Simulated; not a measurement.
# Ga2O3: further runs on a relaxed guess

This session takes a relaxed cell of Ga2O3 and sets out to compute bands, density of states and charges, tighten the relaxation, compute its phonons and get its elastic tensor.

Program: an electronic-structure code. Level of theory: DFT PBE, scalar-relativistic, plane waves, PAW. These are calculated values, not measurements.

## 1. The system as given

The structure is trigonal, space group R3m (No. 160). Conventional cell: a = 3.187 Å, b = 3.187 Å, c = 18.137 Å, α = 90.00°, β = 90.00°, γ = 120.00°. Ga (site symmetry 3m) is surrounded by 6 O at 2.07 to 2.10 Å. Around Ga (site symmetry 3m) lie 5 O at 1.84 to 2.07 Å. Around O (site symmetry 3m) lie 3 Ga at 1.84 Å. O (site symmetry 3m) is surrounded by 4 Ga at 2.07 Å. O (site symmetry 3m) has 4 Ga at 2.02 to 2.10 Å as nearest neighbours.

Structure file:

```cif
data_structure
_symmetry_space_group_name_H-M 'R3m:H'
_symmetry_Int_Tables_number 160
_cell_length_a 3.1866
_cell_length_b 3.1866
_cell_length_c 18.1369
_cell_angle_alpha 90.000
_cell_angle_beta 90.000
_cell_angle_gamma 120.000
_cell_volume 159.49
loop_
_atom_site_label
_atom_site_type_symbol
_atom_site_symmetry_multiplicity
_atom_site_Wyckoff_symbol
_atom_site_fract_x
_atom_site_fract_y
_atom_site_fract_z
_atom_site_occupancy
Ga1 Ga 3 a 0.66667 0.33333 0.11551 1
Ga2 Ga 3 a 0.00000 0.00000 0.28222 1
O1 O 3 a 0.33333 0.66667 0.28477 1
O2 O 3 a 0.33333 0.66667 0.06314 1
O3 O 3 a 0.00000 0.00000 0.17085 1
```

It is the end of an earlier relaxation with the same method, from a generated guess; it needn't be the stable form of this composition. At a tolerance of 0.02 Å it has space group R3m (No. 160); it has 10.63 Å³/atom, an uncorrected energy of -1.74 eV/atom over the elements.

## 2. Static run: bands, density of states and charges

Contents of input.yaml:

```yaml
crystal:
  lattice:
    - [1.5932817918, 0.9198816881, 6.0456243975]
    - [-1.5932817918, 0.9198816881, 6.0456243975]
    - [0.0, -1.8397633261, 6.0456244051]
  atoms:
    - { symbol: Ga, position: [0.217827, 0.217827, 0.217827] }
    - { symbol: Ga, position: [0.717777, 0.717777, 0.717777] }
    - { symbol: O, position: [0.381899, 0.381899, 0.381899] }
    - { symbol: O, position: [0.603523, 0.603523, 0.603523] }
    - { symbol: O, position: [0.829153, 0.829153, 0.829153] }
basis:
  ecutwfc: 420
kpoints:
  mp_grid: { grid: [12, 12, 12] }
  band_path:
    path:
      - [[0.0, 0.0, 0.0], [-0.5, -0.5, -0.5], [-0.5, -0.18210109, -0.81789891]]
      - [[-0.18210109, 0.18210109, -0.5], [0.0, 0.0, -0.5], [0.0, 0.0, 0.0], [0.0, 0.34105054, -0.34105054]]
      - [[-0.34105054, 0.0, -0.65894946], [-0.5, 0.0, -0.5], [0.0, 0.0, 0.0]]
    npoints: 14
hamiltonian:
  xc: pbe
scf:
  occupations: { method: gaussian, width: 0.02 }
  n_extra_bands: 12
output:
  forces: true
  stress: true
  eigenvalues: true
  populations: true
  dos: { projected: true, de: 0.02, nscf_kmesh: { grid: [18, 18, 18] } }
  bader: true
  write_density: true
  write_potential: true
  elf: true
  volumetric_format: npy
```

On the command line:

```
$ dft run input.yaml --threads 1 --pin off --max-ram 3072MiB --backend cpu --events-out ev --progress --plain --runs-dir out
```

Standard output:

```text
Warning: RAYON_NUM_THREADS=1 ignored (pool sized by the plan → 1); use --threads N
basis.fft_grid_basis auto: the FFT boxes are laid along the combinations [[1, -1, 0], [0, 1, 0], [0, -1, 1]] of the cell's own vectors, 3.187, 6.319 and 3.187 Å long. The dense box has 24×45×24 points. Along the cell's own vectors, as sized, it would have 45×45×45, 3.52 times as many. Of the 6 symmetry operations that the crystal satisfies within crystal.symmetry.tolerance (time reversal apart; of a slab, those that keep its plane) the dense box along the cell's own vectors carries 6, and the one as laid loses 4 of those. basis.fft_grid_basis: typed keeps the cell's own vectors: state it where this run's energies or levels are differenced outside the engine with another run's, or held beside a run that keeps those vectors. Those combinations have planes normal to reciprocal vector 3, as the cell's own vectors have. Each planar average written beside output.write_density, output.write_potential has a row for each plane of the box: 24. The volumetric files lie along those combinations, not along the cell's own vectors: a cube or XSF file states them, and fields.json those of NumPy files.
scf.n_extra_bands = 12 over 22 filled bands (N_el = 44.0): the run solves 34 bands
Engine: dft, x86_64-unknown-linux-gnu
Pseudopotentials: kind: paw
Pseudopotential: Ga, paw, valence charge 13, recommended cutoff 420 eV (normal), Ga.paw
Pseudopotential: O, paw, valence charge 6, recommended cutoff 420 eV (normal), O.paw
Functional definition: PBE
  parameter kappa = 0.804
  parameter beta = 0.06672455060314922
  exchange = pbe_x(kappa = kappa, mu = beta*pi^2/3)
  correlation = pbe_c(beta = beta)
Crystal: 5 atoms, lattice volume = 53.164 Å³
Basis set: ecut = 420 eV, 1035 PW (Γ), FFT grids on a1−a2, a2, −a2+a3, exchange–correlation on 48×90×48 points (8 copies of the dense FFT grid, shifted against one another)
Bands: 34, of which v1, the nominal top of the filled ones, is band 22 counted from 1 (21 counted from 0)
Symmetry: 6 space group operations
Space group: R3m (ITA 160), of the structure as read, at distance tolerance 3.8e-5 Å
k-points: 189 of 1728 (time reversal used)
Non-local potential: Ga, projectors of the file, l = 0: 2, l = 1: 2, l = 2: 3, l = 3: 1
Non-local potential: O, projectors of the file, l = 0: 2, l = 1: 2, l = 2: 1
PAW form: soft (Blöchl's): semilocal exchange-correlation on the pseudo side does not see the compensation charge
PAW one-centre angular grid: Ga, 590 points (default); XC on 64 Gauss nodes
PAW one-centre angular grid: O, 110 points (default); XC on 64 Gauss nodes
Initial density: superposition of atomic densities (neutral atoms: chi_scale 0, normalization atom), corrected by the library's trained network
Initial wavefunctions: pseudopotential atomic-orbital guess
Functional: x = pbe(κ = 0.804, μ = 0.2195149727645171), c = pbe(β = 0.06672455060314922)
SCF iter   1: F=—  HF=-9269.662871 eV  |F-HF|=—  |Δ(HF+E_count)|=         —  Δρ=1.81e-3  dr2=1.87e-3  ethr=1.77e-3  ⟨swp⟩=5.8  Hψ=27610  notcnv=0  defer=18
preconditioner: auto → none  [insulator: Δε(μ)=1.738 eV  Ē_g=21.199 eV  σ=0.020 eV  W_gap=1.00  n_scr=16 (ndim 8)  ℏωp=33.8 eV  f_vac=0.029  D(μ)=0.00/eV (n_scr^D=0)  ε∞_Penn≈3.5]
SCF iter   2: F=—  HF=-9269.663669 eV  |F-HF|=—  |Δ(HF+E_count)|=   7.98e-4  Δρ=1.89e-3  dr2=1.57e-3  ethr=4.25e-6  ⟨swp⟩=2.0  Hψ=13202  notcnv=0  defer=1162
SCF iter   3: F=—  HF=-9269.663404 eV  |F-HF|=—  |Δ(HF+E_count)|=   2.65e-4  Δρ=5.52e-4  dr2=7.74e-5  ethr=3.57e-6  ⟨swp⟩=2.0  Hψ=7554  notcnv=0  defer=1162
SCF iter   4: F=—  HF=-9269.663545 eV  |F-HF|=—  |Δ(HF+E_count)|=   1.41e-4  Δρ=2.50e-4  dr2=1.84e-5  ethr=1.76e-7  ⟨swp⟩=2.0  Hψ=7115  notcnv=0  defer=1162
SCF iter   5: F=—  HF=-9269.663566 eV  |F-HF|=—  |Δ(HF+E_count)|=   2.09e-5  Δρ=9.19e-5  dr2=3.21e-6  ethr=4.17e-8  ⟨swp⟩=2.0  Hψ=7170  notcnv=0  defer=1162
SCF iter   6: F=—  HF=-9269.663568 eV  |F-HF|=—  |Δ(HF+E_count)|=   1.78e-6  Δρ=2.61e-5  dr2=1.21e-7  ethr=7.29e-9  ⟨swp⟩=2.0  Hψ=6901  notcnv=0  defer=1162
SCF iter   7: F=-9269.663568 eV  HF=-9269.663568 eV  |F-HF|=9.25e-9  |Δ(HF+E_count)|=   2.15e-7  Δρ=7.70e-6  dr2=1.23e-8  ethr=2.27e-10  ⟨swp⟩=10.4  Hψ=41652  notcnv=0
SCF 1 converged in 7 iterations: F = -9269.663568 eV  dr2 = 1.23e-8
NSCF: frozen V_eff on 101 k-points
NSCF: frozen V_eff on 580 k-points
SCF converged after 7 iterations
Free energy (F): -9269.663568 eV
Harris-Foulkes:  -9269.663568 eV  (|F-HF|=9.25e-9)
Internal energy: -9269.663568 eV  (E = F + TS)
E sigma→0 (E₀):  -9269.663568 eV
Fermi energy:    8.988572 eV
--- Per-component energies (eV) ---
  E_band       = -50.748006
  E_kinetic    = 757.393003
  E_local      = -4472.729176  (includes V_loc(G=0)·N_el)
  E_nonlocal   = 1010.513718
  E_hartree    = 2005.460567
  E_xc         = -355.248338
  E_vxc        = -393.841973  (∫ρ·V_xc dr)
  E_paw        = -4471.680628  (= ΣΔE_a)
  E_vpaw       = -963.012525  (= ΣTr[D̂ρ^β])
  E_aug_tail   = 0.006911  (compensation charges beyond the density's cutoff)
  E_ewald      = -3743.379625
  E_smearing   = -0.000000  (= −TS)
  E_closure    = 0.000000  (closes the sum)
  Σ components = -9269.663568   (vs F -9269.663568, Δ=0.00e0)
--- Forces (eV/Å), atoms counted from 1 ---
  atom   1  Ga     0.00000000     0.00000000     0.00024323
  atom   2  Ga     0.00000000     0.00000000     0.00122750
  atom   3  O      0.00000000    -0.00000000    -0.00052305
  atom   4  O      0.00000000    -0.00000000    -0.00025271
  atom   5  O      0.00000000    -0.00000000    -0.00067736
  max |Σ_I F_I| component: 1.76e-5 eV/Å
--- Stress (GPa, compression-positive) ---
        0.005821       0.000000      -0.000000
        0.000000       0.005821      -0.000000
        0.000000      -0.000000      -0.003290
  P = ⅓ Tr σ = 0.0028 GPa (0.028 kbar)
--- Band table (eV; the first three rows and the last of 189) ---
  k-point 0: bands = ["-10.9682", "-9.5363", "-8.1479", "-5.2554", "-5.2554", "-4.7256", "-4.7027", "-4.7027", "-4.6079", "-4.6079", "-4.4713", "-4.4713", "-4.1887", "3.8108", "4.3341", "5.7529", "5.7529", "7.3132", "7.3132", "7.3821", "7.3821", "8.1213", "9.8559", "13.4691", "14.8990", "19.2992", "19.2992", "20.2558", "20.4014", "20.4014", "22.9483", "25.9236", "25.9485", "25.9485"]
  k-point 1: bands = ["-10.9169", "-9.4935", "-8.1625", "-5.2431", "-5.2328", "-4.7129", "-4.7026", "-4.6996", "-4.6035", "-4.5774", "-4.4717", "-4.4707", "-4.1870", "3.6083", "4.3667", "5.6385", "5.6787", "6.7662", "7.0500", "7.3307", "7.5650", "8.0747", "10.4227", "13.5943", "15.1357", "18.8488", "19.5157", "19.8281", "20.3815", "20.5630", "23.3298", "24.7359", "26.0505", "26.8218"]
  k-point 2: bands = ["-10.7749", "-9.3721", "-8.2035", "-5.1996", "-5.1699", "-4.7205", "-4.6936", "-4.6766", "-4.5925", "-4.5185", "-4.4650", "-4.4302", "-4.1833", "3.0807", "4.3810", "5.2872", "5.3415", "6.1212", "6.6917", "7.0814", "7.7023", "7.9697", "11.5022", "13.8585", "15.7056", "18.0804", "19.1781", "20.0989", "20.2007", "21.0014", "23.0574", "24.2614", "26.1810", "26.2261"]
  k-point 188: bands = ["-10.8741", "-9.6764", "-8.2040", "-5.2552", "-5.2552", "-4.6679", "-4.6679", "-4.6433", "-4.6433", "-4.6010", "-4.4718", "-4.4718", "-4.0990", "3.0163", "5.7609", "5.7609", "6.0764", "6.1934", "7.2769", "7.2769", "7.4096", "7.4096", "11.9696", "12.1963", "14.5421", "19.3575", "19.3575", "20.3111", "20.4015", "20.4015", "25.2954", "25.3782", "25.3782", "26.1021"]
--- Löwdin populations: 5 sites ---
  site symbol       q [e]
     0     Ga     12.0199
     1     Ga     11.9724
     2      O      6.6397
     3      O      6.6260
     4      O      6.6200
  spilling = 0.002772 (of n_electrons = 44.000000)
--- Bader charges: 5 sites ---
  site symbol  charge [e]  shift [e]
     0     Ga      1.8431     0.0073
     1     Ga      1.9061     0.0140
     2      O     -1.2692     0.0110
     3      O     -1.2402     0.0053
     4      O     -1.2398     0.0050
  estimated error of the sums over rays = 2.6e-4 e
```

Run time: 1.8 min. Hardware: 1 thread of Intel Xeon 6975P-C (Granite Rapids), shared host; peak memory 0.83 GiB.

By site:

```tsv
atom	Löwdin electrons	Bader charge (e)	Bader volume (Å³)
Ga1	12.02	+1.84	8.4
Ga2	11.97	+1.91	8.0
O3	6.64	-1.27	12.0
O4	6.63	-1.24	12.3
O5	6.62	-1.24	12.3
```

bands.tsv at the labelled points (eV, zero at the valence-band top; the bands nearest the gap):

```tsv
point	band 19	band 20	band 21	band 22	band 23	band 24	band 25
Γ	-0.81	-0.74	-0.74	0.00	1.73	5.35	6.78
T	-0.84	-0.84	-0.71	-0.71	3.85	4.08	6.42
H2	-2.49	-1.50	-0.70	-0.18	6.67	8.46	8.69
H0	-2.49	-1.50	-0.70	-0.18	6.67	8.46	8.69
L	-2.14	-1.52	-0.49	-0.30	5.48	6.54	7.80
Γ	-0.81	-0.74	-0.74	0.00	1.73	5.35	6.78
S0	-2.51	-1.41	-0.79	-0.18	6.68	8.48	8.71
S2	-2.51	-1.41	-0.79	-0.18	6.68	8.48	8.71
F	-2.15	-1.45	-0.45	-0.43	5.75	6.30	7.78
Γ	-0.81	-0.74	-0.74	0.00	1.73	5.35	6.78
```

Highest filled and lowest empty level along the path:

```
distance (1/Å)  highest filled (eV)  lowest empty (eV)
          0.00                 0.00               1.73
          0.15                -0.34               2.10
          0.30                -0.72               2.82
          0.45                -0.71               3.58
          0.70                -0.52               4.01
          1.06                -0.18               5.01
          1.42                -0.11               6.10
          1.77                -0.18               6.67
          1.93                -0.26               6.64
          2.13                -0.36               6.25
          2.34                -0.35               5.67
          2.57                -0.30               5.49
          2.90                -0.32               5.22
          3.23                -0.17               3.54
          3.56                -0.01               1.86
          3.93                -0.10               2.83
          4.32                -0.35               5.19
          4.70                -0.43               6.47
          4.99                -0.18               6.68
          5.17                -0.11               6.50
          5.35                -0.18               6.13
          5.53                -0.35               5.80
          5.78                -0.42               5.76
          6.12                -0.40               5.07
          6.46                -0.20               3.14
          6.80                 0.00               1.73
```

Counts of states by energy window (eV from the valence-band top), total and by projection:

| from | to | total | Ga 4s | Ga 4p | O 2p |
| --- | --- | --- | --- | --- | --- |
| -7 | -6 | 1.20 | 0.33 | 0.07 | 0.73 |
| -6 | -5 | 1.63 | 0.42 | 0.10 | 1.01 |
| -5 | -4 | 1.83 | 0.23 | 0.23 | 1.27 |
| -4 | -3 | 3.11 | 0.09 | 0.48 | 2.38 |
| -3 | -2 | 2.67 | 0.04 | 0.32 | 2.20 |
| -2 | -1 | 2.83 | 0.02 | 0.23 | 2.49 |
| -1 | 0 | 4.63 | 0.02 | 0.08 | 4.39 |
| 0 | 1 | 0.00 | 0.00 | 0.00 | 0.00 |
| 1 | 2 | 0.00 | 0.00 | 0.00 | 0.00 |
| 2 | 3 | 0.06 | 0.03 | 0.00 | 0.01 |
| 3 | 4 | 0.17 | 0.06 | 0.02 | 0.04 |
| 4 | 5 | 0.39 | 0.13 | 0.06 | 0.11 |
| 5 | 6 | 1.49 | 0.64 | 0.19 | 0.43 |
| 6 | 7 | 1.52 | 0.57 | 0.34 | 0.39 |

A further 26 or so states lie below the table's range.

The maps below are laid out on this run's own conventional cell (a, b, c = 3.187, 3.187, 18.137 Å).

Density in a lattice plane of the grid's cell (edges 3.19 and 18.14 Å, at 0.000 of the third edge), which holds Ga and O.

Ten even steps from '0' (0.02 e/Å³) to '9' (18.82 e/Å³):
```
000000
000000
200000
100000
100000
910001
000000
310001
000000
000000
000000
300000
100000
000000
100000
910001
000000
000000
000000
000000
```
Columns run along the first of these edges and rows up along the second, over one cell in 6 and 20 even steps from the bottom left corner. Atoms in the plane (fractional): Ga at (0.00, 0.22), Ga at (1.00, 0.72), O at (1.00, 0.38), O at (1.00, 0.60), O at (0.00, 0.83).

ELF in the same plane.

Ten even steps from ' ' (0.01) to '@' (0.84):
```
    ==##==  
..  ..::..  
%%@@--..--@@
@@%%::  ::%%
....::==::..
  ..--**--..
##++      ++
--@@++..++@@
++--......--
    ++##++  
::    ::    
##@@--..--@@
@@%%::..::%%
    ::++::  
....--++--..
  ....::....
....==**==..
      ..    
  ..--==--..
      ..    
```
Columns run along the first of these edges and rows up along the second, over one cell in 6 and 20 even steps from the bottom left corner. Atoms in the plane (fractional): Ga at (0.00, 0.22), Ga at (1.00, 0.72), O at (1.00, 0.38), O at (1.00, 0.60), O at (0.00, 0.83).

Both are smooth fields of the valence electrons: close to the nuclei they are not physical.

The highest ELF values outside the cores: 0.85 beside O, off the lines to its neighbours, 0.6 Å from O; 0.85 in the shell around O, 0.6 Å from O; 0.84 on the O–Ga line, 0.7 Å from O.

## 3. Variant: xc_grid 4, occupations.width 0.1

Contents of input.yaml:

```yaml
crystal:
  lattice:
    - [1.5932817918, 0.9198816881, 6.0456243975]
    - [-1.5932817918, 0.9198816881, 6.0456243975]
    - [0.0, -1.8397633261, 6.0456244051]
  atoms:
    - { symbol: Ga, position: [0.217827, 0.217827, 0.217827] }
    - { symbol: Ga, position: [0.717777, 0.717777, 0.717777] }
    - { symbol: O, position: [0.381899, 0.381899, 0.381899] }
    - { symbol: O, position: [0.603523, 0.603523, 0.603523] }
    - { symbol: O, position: [0.829153, 0.829153, 0.829153] }
basis:
  ecutwfc: 420
  xc_grid: 4
kpoints:
  mp_grid: { grid: [12, 12, 12] }
hamiltonian:
  xc: pbe
scf:
  occupations: { method: gaussian, width: 0.1 }
output:
  forces: true
  eigenvalues: true
  stress: true
```

On the command line:

```
$ dft run input.yaml --threads 1 --pin off --max-ram 3072MiB --backend cpu --events-out ev --progress --plain --runs-dir out
```

Standard output (excerpt; [...] marks lines left out):

```text
Warning: RAYON_NUM_THREADS=1 ignored (pool sized by the plan → 1); use --threads N
[...]
[... 4 set-up lines as earlier in the session ...]
[...]
Crystal: 5 atoms, lattice volume = 53.164 Å³
[...]
  atom   2  Ga     0.00000000     0.00000000     0.00124126
  atom   3  O      0.00000000    -0.00000000    -0.00052138
  atom   4  O      0.00000000    -0.00000000    -0.00025980
  atom   5  O      0.00000000    -0.00000000    -0.00067742
[...]
--- Stress (GPa, compression-positive) ---
        0.005738       0.000000       0.000000
        0.000000       0.005738      -0.000000
        0.000000      -0.000000      -0.003333
  P = ⅓ Tr σ = 0.0027 GPa (0.027 kbar)
--- Band table (eV; the first three rows and the last of 189) ---
[... band rows left out ...]
[...]
```

Run time: 11 s. Hardware: 1 thread of Intel Xeon 6975P-C (Granite Rapids), shared host; peak memory 0.57 GiB.

```tsv
run	ending	energy change	pressure (GPa)	gap (eV)	force (eV/Å)	cycles	time
step 2	converged	0	0.0	1.73	0.00	7	1.8 min
variant	converged	0.0 meV/atom (σ→0)	0.0	1.73	0.00	7	11 s
```

Changing the numerical grids and smearing hardly moves the energy: 0.0 meV/atom.

[end of part 1 of 3]
